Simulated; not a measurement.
**SnAs: a trigonal deformation path**

One table from this session's results is given with a row withheld; the runs are named, their logs left out.

The COD entry's cell or inner coordinates are ideal or old and differ from later refinements, so a difference from it is no clean test against experiment.

Program: an electronic-structure code. Level of theory: DFT r2SCAN, scalar-relativistic, plane waves, PAW. These are calculated values, not measurements.

### The starting structure

Symmetry: Fm-3m, No. 225, cubic system. The conventional cell has a = 5.681 Å, b = 5.681 Å, c = 5.681 Å, α = 90.00°, β = 90.00°, γ = 90.00°. Sn (site symmetry m-3m) has 6 As at 2.84 Å as nearest neighbours. Around As (site symmetry m-3m) lie 6 Sn at 2.84 Å.

As a file:

```cif
data_structure
_symmetry_space_group_name_H-M 'Fm-3m'
_symmetry_Int_Tables_number 225
_cell_length_a 5.6810
_cell_length_b 5.6810
_cell_length_c 5.6810
_cell_angle_alpha 90.000
_cell_angle_beta 90.000
_cell_angle_gamma 90.000
_cell_volume 183.35
loop_
_atom_site_label
_atom_site_type_symbol
_atom_site_symmetry_multiplicity
_atom_site_Wyckoff_symbol
_atom_site_fract_x
_atom_site_fract_y
_atom_site_fract_z
_atom_site_occupancy
Sn1 Sn 4 a 0.00000 0.00000 0.00000 1
As1 As 4 b 0.50000 0.00000 0.00000 1
```

The cell is taken as given, not relaxed at this level.

The first run:

File input.yaml:

```yaml
crystal:
  lattice:
    - [0.0, 2.8405, 2.8405]
    - [2.8405, 0.0, 2.8405]
    - [2.8405, 2.8405, 0.0]
  atoms:
    - { symbol: Sn, position: [0.0, 0.0, 0.0] }
    - { symbol: As, position: [0.5, 0.5, 0.5] }
basis:
  ecutwfc: 500
kpoints:
  mp_grid: { grid: [16, 16, 16] }
hamiltonian:
  xc: r2scan
scf:
  occupations: { method: gaussian, width: 0.15 }
output:
  forces: true
  stress: true
  eigenvalues: true
```

Steps of the session up to this table: The undisturbed cell; Point ρ = 0.500; At ρ = 2.000; ρ = 0.710.

One table of the session follows, with a row left open; its other results are not shown here.

```
    ρ  ΔE (meV/atom)  pressure (GPa)
0.500          366.4            -0.8
0.710              ?               ?
1.000            0.0             2.8
2.000          537.2             1.1
```

**Question.** Estimate the row for ρ = 0.710.

Worked estimate for «ΔE (meV/atom)». A straight line through the neighbours (0.500, 366.4) and (1.000, 0.0) gives 366.4 + (0.0 − 366.4) × (0.710 − 0.500) / (1.000 − 0.500) = 212.5; a parabola fitted to 3 rows on both sides gives 161.0.

**Answer.** ΔE (meV/atom): 232.2; pressure (GPa): 1.5. In «ΔE (meV/atom)» the line misses by -19.7 and the parabola by -71.2.

Timing: 4 of the runs behind this (r2SCAN single point; inputs of 2 atoms) took 8.1 to 20 s of wall time each, on one thread of Arm Neoverse V1 (where recorded). Some hosts were shared, and the program was a development build.
